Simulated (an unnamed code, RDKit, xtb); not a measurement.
# Solving [Si2H3ClO2]+, step by step, part 2 of 2

Only the formula [Si2H3ClO2]+ is given (charge +1, odd number of electrons). Aim: find the structure of lowest free energy at 298.15 K, then its properties.

xtb, the unnamed code and PySCF; isolated molecules.

## 11. c993b at MP2/def2-TZVPP

The input, input.yaml:

```yaml
crystal:
  periodic: [false, false, false]
  atoms:
    - symbol: Cl
      position_ang: [0.410212, 2.172972, -0.325484]
    - symbol: O
      position_ang: [1.779674, -1.409977, 1.890977]
    - symbol: O
      position_ang: [0.011143, -0.827031, -0.213239]
    - symbol: Si
      position_ang: [0.706674, -1.812439, 0.790633]
    - symbol: Si
      position_ang: [-0.438616, 0.528152, -1.203883]
    - symbol: H
      position_ang: [2.125160, -0.524776, 2.101959]
    - symbol: H
      position_ang: [0.417871, -3.240471, 0.746067]
    - symbol: H
      position_ang: [-1.919315, 0.557214, -1.098297]
basis:
  gaussian: {orbitals: def2-TZVPP}
total_charge: 1
magnetization: {spin_polarized: true, initial_magnetization: 1}
correlation: {method: mp2, frozen_orbitals: {O: 1, Si: 5, Cl: 5, H: 0}}
```

On the command line:

```
dft run input.yaml --threads 2 --pin off --max-ram 4350MiB --events-out events.jsonl --progress --plain --runs-dir runs
```

The log of the run, cut to the lines that bear on the results:

```text
Warning: RAYON_NUM_THREADS=2 ignored (pool sized by the plan → 2); use --threads N
Functional definition: HF
  name "HF"
[...]
1377 factors; integrals over basis functions are off by at most 1.3e-3 eV
[...]
mean field -32349.81507437 eV, -1188.8337764908 hartree, gradient 5.4e-6 eV, S^2 0.755060; 1 other end points of the search recorded, 0 dependent functions left out
17 core orbitals not correlated: weight in the atoms' cores, before any rotation towards them, 1.000 or more for the frozen orbitals, at most 0.000 for the correlated occupied ones
reference -32349.81507437 eV, -1188.8337764908 hartree; 15, 14 occupied and 198, 199 virtual orbitals, 1377 factors
second order -22.98203729 eV of doubles, -0.00000000 eV of singles
Total energy: -32372.79711166 eV, -1189.6783507834 hartree
```

It took 7.5 s on 2 threads of Intel Xeon Platinum 8375C at 2.90GHz (Ice Lake), shared host.

## 12. c132a at CCSD(T)/def2-SVP

The input, input.yaml:

```yaml
crystal:
  periodic: [false, false, false]
  atoms:
    - {symbol: Cl, position_ang: [-2.511565, 0.548330, -2.479245]}
    - {symbol: O, position_ang: [-0.196682, 1.694983, -0.856685]}
    - {symbol: O, position_ang: [1.238818, -0.612651, -0.904382]}
    - {symbol: Si, position_ang: [1.039164, 0.870249, -0.365396]}
    - {symbol: Si, position_ang: [-1.604121, 2.220260, -1.737731]}
    - {symbol: H, position_ang: [2.001765, 1.496886, 0.541668]}
    - {symbol: H, position_ang: [1.961459, -1.224721, -0.681454]}
    - {symbol: H, position_ang: [-2.427669, 2.870516, -0.687326]}
basis:
  gaussian:
    orbitals: def2-SVP
total_charge: 1
magnetization:
  spin_polarized: true
  initial_magnetization: 1
correlation:
  method: ccsd_t
  frozen_orbitals: {O: 1, Si: 5, Cl: 5, H: 0}
scf:
  omitted_lower_state_checks: [cluster_reference]
```

On the command line:

```
dft run input.yaml --threads 2 --pin off --max-ram 4350MiB --events-out events.jsonl --progress --plain --runs-dir runs
```

The log of the run, cut to the lines that bear on the results:

```text
Warning: RAYON_NUM_THREADS=2 ignored (pool sized by the plan → 2); use --threads N
[... 2 set-up lines as earlier in the session ...]
[...]
901 factors; integrals over basis functions are off by at most 1.0e-3 eV
[...]
mean field -32334.15442760 eV, -1188.2582583372 hartree, gradient 2.7e-6 eV, S^2 0.753846; 0 other end points of the search recorded, 0 dependent functions left out
17 core orbitals not correlated: weight in the atoms' cores, before any rotation towards them, 1.000 or more for the frozen orbitals, at most 0.000 for the correlated occupied ones
reference -32334.15442760 eV, -1188.2582583372 hartree; 15, 14 occupied and 65, 66 virtual orbitals, 901 factors
second order -17.68501700 eV of doubles, -0.00000000 eV of singles
cycle   1  -18.09913195 eV  change   -4.1e-1 eV  update   1.1e-1
[...]
cycle  10  -18.70310540 eV  change    2.1e-5 eV  update   2.6e-5
perturbative correction -0.45383705 eV, -0.0166782041 hartree
Total energy: -32353.31137005 eV, -1188.9622629873 hartree
Checks for a lower state left out: cluster_reference
```

It took 12 s on 2 threads of Intel Xeon Platinum 8375C at 2.90GHz (Ice Lake), shared host; peak memory 0.67 GiB.

## 13. The ranking

Energies in kcal/mol from c993b; G adds the thermal terms to the CCSD(T)/def2-SVP + MP2/def2-TZVPP - MP2/def2-SVP energy. The columns left of the relaxed level are at the tight-binding geometries.

```csv
label,SMILES,spin,GFN2-xTB,HF/STO-3G,r2SCAN-D4/def2-SVP,B3LYP/6-31G*,HF/def2-SVP,MP2/def2-SVP,CCSD(T)/def2-SVP + MP2/def2-TZVPP - MP2/def2-SVP,G,share at equilibrium,T1
c993b,O[SiH+]O[SiH]Cl,doublet,0.0,0.0,0.0,0.0,0.0,0.0,0.0,0.0,73.2 %,0.016
c132a,O[SiH+]O[SiH]Cl,doublet,-0.3,0.4,2.3,1.6,1.5,1.5,1.0,0.9,15.6 %,0.017
c871b,[OH+]=[Si]O[SiH2]Cl,doublet,10.3,-2.7,1.1,2.3,1.9,1.4,1.5,1.2,10.0 %,0.017
c871c,[OH+]=[Si]O[SiH2]Cl,doublet,10.3,-2.9,1.3,2.4,2.1,1.4,1.5,2.5,1.1 %,0.017
```

Lowest found: c993b, `O[SiH+]O[SiH]Cl`, a doublet of point group C1. Bond lengths: O2–Si4 1.589 Å, O3–Si4 1.569 Å, Cl1–Si5 2.049 Å, O3–Si5 1.738 Å, O2–H6 0.973 Å, Si4–H7 1.458 Å, Si5–H8 1.485 Å. Angles: O2–Si4–O3 125.7°, Si4–O3–Si5 165.7°, Cl1–Si5–O3 105.9°, O2–Si4–H7 113.8°, O3–Si4–H7 120.5°, Si4–O2–H6 128.3°, Cl1–Si5–H8 111.5°, O3–Si5–H8 103.5°.

```xyz
8

Cl    0.4102    2.1730   -0.3255
O     1.7797   -1.4100    1.8910
O     0.0111   -0.8270   -0.2132
Si    0.7067   -1.8124    0.7906
Si   -0.4386    0.5282   -1.2039
H     2.1252   -0.5248    2.1020
H     0.4179   -3.2405    0.7461
H    -1.9193    0.5572   -1.0983
```

## 14. Density, orbitals and dipole (PBE0/def2-TZVPD)

The input, input.yaml:

```yaml
basis:
  gaussian:
    orbitals: def2-TZVPD
crystal:
  periodic: [false, false, false]
  atoms:
    - {symbol: Cl, position_ang: [0.410212, 2.172972, -0.325484]}
    - {symbol: O, position_ang: [1.779674, -1.409977, 1.890977]}
    - {symbol: O, position_ang: [0.011143, -0.827031, -0.213239]}
    - {symbol: Si, position_ang: [0.706674, -1.812439, 0.790633]}
    - {symbol: Si, position_ang: [-0.438616, 0.528152, -1.203883]}
    - {symbol: H, position_ang: [2.125160, -0.524776, 2.101959]}
    - {symbol: H, position_ang: [0.417871, -3.240471, 0.746067]}
    - {symbol: H, position_ang: [-1.919315, 0.557214, -1.098297]}
total_charge: 1
magnetization:
  spin_polarized: true
  initial_magnetization: 1
hamiltonian:
  xc: {name: PBE0}
output: {forces: true, orbitals: {seedname: orbitals}}
```

On the command line:

```
dft run input.yaml --threads 2 --pin off --max-ram 4350MiB --events-out events.jsonl --progress --plain --runs-dir runs
```

The log of the run, cut to the lines that bear on the results:

```text
Warning: RAYON_NUM_THREADS=2 ignored (pool sized by the plan → 2); use --threads N
Functional definition: PBE0
  name "PBE0"
[...]
1421 factors; their error is unknown
[...]
mean field -32404.02412206 eV, -1190.8259222494 hartree, gradient 6.9e-5 eV, S^2 0.752642; 0 other end points of the search recorded, 0 dependent functions left out
[...]
reference -32404.02417052 eV, -1190.8259240301 hartree; 32, 31 occupied and 207, 208 virtual orbitals, 1421 factors
[...]
Atom 3 at     0.706674    -1.812439     0.790633 Å, force     0.205928     0.852849    -0.008912 eV/Å
Atom 4 at    -0.438616     0.528152    -1.203883 Å, force     0.337177     0.009015     0.584848 eV/Å
Atom 5 at     2.125160    -0.524776     2.101959 Å, force    -0.171974    -0.361681    -0.120730 eV/Å
Atom 6 at     0.417871    -3.240471     0.746067 Å, force    -0.015391    -0.005902    -0.005443 eV/Å
Atom 7 at    -1.919315     0.557214    -1.098297 Å, force     0.035815    -0.003129    -0.017399 eV/Å
Dipole moment:     0.094069    -0.978375     0.316911 e Å
```

Run time: 13 s. Hardware: 2 threads of Intel Xeon Platinum 8375C at 2.90GHz (Ice Lake), shared host; peak memory 0.92 GiB.

## 15. Frequencies after a tight-binding relaxation (GFN2-xTB)

The input, start.xyz:

```xyz
8
c993b
Cl     0.410212     2.172972    -0.325484
O      1.779674    -1.409977     1.890977
O      0.011143    -0.827031    -0.213239
Si     0.706674    -1.812439     0.790633
Si    -0.438616     0.528152    -1.203883
H      2.125160    -0.524776     2.101959
H      0.417871    -3.240471     0.746067
H     -1.919315     0.557214    -1.098297
```

On the command line:

```
xtb start.xyz --gfn 2 --ohess tight --chrg 1 --uhf 1
```

The log of the run, cut to the lines that bear on the results:

```text
[...]
         ::                     SUMMARY                     ::
         :::::::::::::::::::::::::::::::::::::::::::::::::::::
         :: total energy             -17.386746198176 Eh    ::
         :: gradient norm              0.000241071370 Eh/a0 ::
         :: HOMO-LUMO gap              1.121144458069 eV    ::
         ::.................................................::
         :: SCC energy               -17.489313818717 Eh    ::
         :: -> isotropic ES            0.131278594073 Eh    ::
         :: -> anisotropic ES         -0.007693313016 Eh    ::
         :: -> anisotropic XC         -0.008957783683 Eh    ::
         :: -> dispersion             -0.005476180456 Eh    ::
         :: repulsion energy           0.102567620542 Eh    ::
         :: add. restraining           0.000000000000 Eh    ::
         :: total charge               1.000000000000 e     ::
         :::::::::::::::::::::::::::::::::::::::::::::::::::::
[...]
          | TOTAL ENERGY              -17.386746198333 Eh   |
          | TOTAL ENTHALPY            -17.342693827408 Eh   |
          | TOTAL FREE ENERGY         -17.385448949374 Eh   |
          | GRADIENT NORM               0.000240294198 Eh/α |
[...]
```

## 16. One electron fewer at the same geometry (PBE0/def2-TZVPD)

input.yaml: that of step 14 with these lines changed.

```diff
@@ -1,4 +1 @@
-basis:
-  gaussian:
-    orbitals: def2-TZVPD
 crystal:
@@ -14,8 +11,7 @@
     - {symbol: H, position_ang: [-1.919315, 0.557214, -1.098297]}
-total_charge: 1
-magnetization:
-  spin_polarized: true
-  initial_magnetization: 1
+basis:
+  gaussian:
+    orbitals: def2-TZVPD
+total_charge: 2
 hamiltonian:
-  xc: {name: PBE0}
-output: {forces: true, orbitals: {seedname: orbitals}}
+  xc: pbe0
```

On the command line:

```
dft run input.yaml --threads 2 --pin off --max-ram 4350MiB --events-out events.jsonl --progress --plain --runs-dir runs
```

The log of the run, cut to the lines that bear on the results:

```text
Warning: RAYON_NUM_THREADS=2 ignored (pool sized by the plan → 2); use --threads N
[... 2 set-up lines as earlier in the session ...]
[...]
1421 factors; their error is unknown
[...]
mean field -32390.61434464 eV, -1190.3331220187 hartree, gradient 5.3e-5 eV, S^2 0.000000; 0 other end points of the search recorded, 0 dependent functions left out
reference -32390.61438833 eV, -1190.3331236243 hartree; 31, 31 occupied and 208, 208 virtual orbitals, 1421 factors
Total energy: -32390.61438833 eV, -1190.3331236243 hartree
```

Wall time 4.8 s (2 threads of Intel Xeon Platinum 8375C at 2.90GHz (Ice Lake), shared host).

Difference from the parent: 13.41 eV. Only this spin of the product was run; a higher spin can lie lower.

## 17. One electron more at the same geometry (PBE0/def2-TZVPD)

input.yaml: that of step 16 with these lines changed.

```diff
@@ -14,4 +14,6 @@
     orbitals: def2-TZVPD
-total_charge: 2
 hamiltonian:
   xc: pbe0
+total_charge: 0
+scf:
+  lower_state_search: "off"
```

On the command line:

```
dft run input.yaml --threads 2 --pin off --max-ram 4350MiB --events-out events.jsonl --progress --plain --runs-dir runs
```

The log of the run, cut to the lines that bear on the results:

```text
Warning: RAYON_NUM_THREADS=2 ignored (pool sized by the plan → 2); use --threads N
[... 2 set-up lines as earlier in the session ...]
[...]
1421 factors; their error is unknown
[...]
mean field -32409.91495434 eV, -1191.0424063424 hartree, gradient 5.1e-6 eV, S^2 0.000000; 0 other end points of the search recorded, 0 dependent functions left out
reference -32409.91500329 eV, -1191.0424081414 hartree; 32, 32 occupied and 207, 207 virtual orbitals, 1421 factors
Total energy: -32409.91500329 eV, -1191.0424081414 hartree
Checks for a lower state left out: stability, starts, cluster_reference, orbital_swaps, neighbouring_geometries, increment
```

Run time: 3.3 s. Hardware: 2 threads of Intel Xeon Platinum 8375C at 2.90GHz (Ice Lake), shared host.

Parent less the species with the added electron: 5.89 eV.

## 18. The quartet at the same geometry (PBE0/def2-TZVPD)

input.yaml: that of step 17 with these lines changed.

```diff
@@ -1 +1,4 @@
+basis:
+  gaussian:
+    orbitals: def2-TZVPD
 crystal:
@@ -11,9 +14,7 @@
     - {symbol: H, position_ang: [-1.919315, 0.557214, -1.098297]}
-basis:
-  gaussian:
-    orbitals: def2-TZVPD
+total_charge: 1
+magnetization:
+  spin_polarized: true
+  initial_magnetization: 3
 hamiltonian:
-  xc: pbe0
-total_charge: 0
-scf:
-  lower_state_search: "off"
+  xc: {name: PBE0}
```

On the command line:

```
dft run input.yaml --threads 2 --pin off --max-ram 4350MiB --events-out events.jsonl --progress --plain --runs-dir runs
```

The log of the run, cut to the lines that bear on the results:

```text
Warning: RAYON_NUM_THREADS=2 ignored (pool sized by the plan → 2); use --threads N
[... 2 set-up lines as earlier in the session ...]
[...]
1421 factors; their error is unknown
[...]
mean field -32397.62216169 eV, -1190.5906545452 hartree, gradient 5.4e-6 eV, S^2 3.764041; 7 other end points of the search recorded, 0 dependent functions left out
reference -32397.62220757 eV, -1190.5906562311 hartree; 33, 30 occupied and 206, 209 virtual orbitals, 1421 factors
Total energy: -32397.62220757 eV, -1190.5906562311 hartree
```

Wall time 52 s (2 threads of Intel Xeon Platinum 8375C at 2.90GHz (Ice Lake), shared host); peak memory 1.3 GiB.

It lies 6.40 eV above the doublet.

## 19. Outcome

The summary covers parts 1 to 2.

| quantity | value |
| --- | --- |
| lowest structure found | O[SiH+]O[SiH]Cl, doublet, C1 |
| next finalist | O[SiH+]O[SiH]Cl, doublet, 0.9 kcal/mol higher in G |
| share at equilibrium, among the finalists | 73.2 % |
| funnel | 130 starts, 82 minima at GFN2-xTB, 17 screening runs, 3 rescued, 6 relaxed, 4 ranked |
| harmonic wavenumbers, lowest and highest (B3LYP/6-31G*) | 31 and 3748 cm⁻¹ |
| rotational constants, same geometry | 0.1616, 0.04129, 0.03309 cm⁻¹ |
| HOMO energy (highest over α and β) (PBE0/def2-TZVPD) | -11.19 eV |
| LUMO energy (lowest over α and β) (PBE0/def2-TZVPD) | -7.57 eV |
| vertical ionisation energy (to the singlet ion of charge +2) | 13.41 eV |
| vertical recombination energy (electron added) | 5.89 eV |
| vertical quartet less doublet | +6.40 eV |

**Reading.** The lowest structure found is `O[SiH+]O[SiH]Cl`. The next finalist is drawn with the same bonds. At 0.9 kcal/mol the two aren't resolved. GFN2-xTB, r2SCAN-D4/def2-SVP, B3LYP/6-31G*, HF/def2-SVP and MP2/def2-SVP already put its bonding pattern lowest among the structures in one piece; HF/STO-3G favours the doublet O[Si@H](Cl)[O+]=[SiH] (c461a, not a finalist). 22 minima inside the window were never screened. The search is not exhaustive (a finite list of starts, one conformer a finalist), so a lower isomer can't be ruled out. Patterns outside the rules of the enumeration were met only by chance.
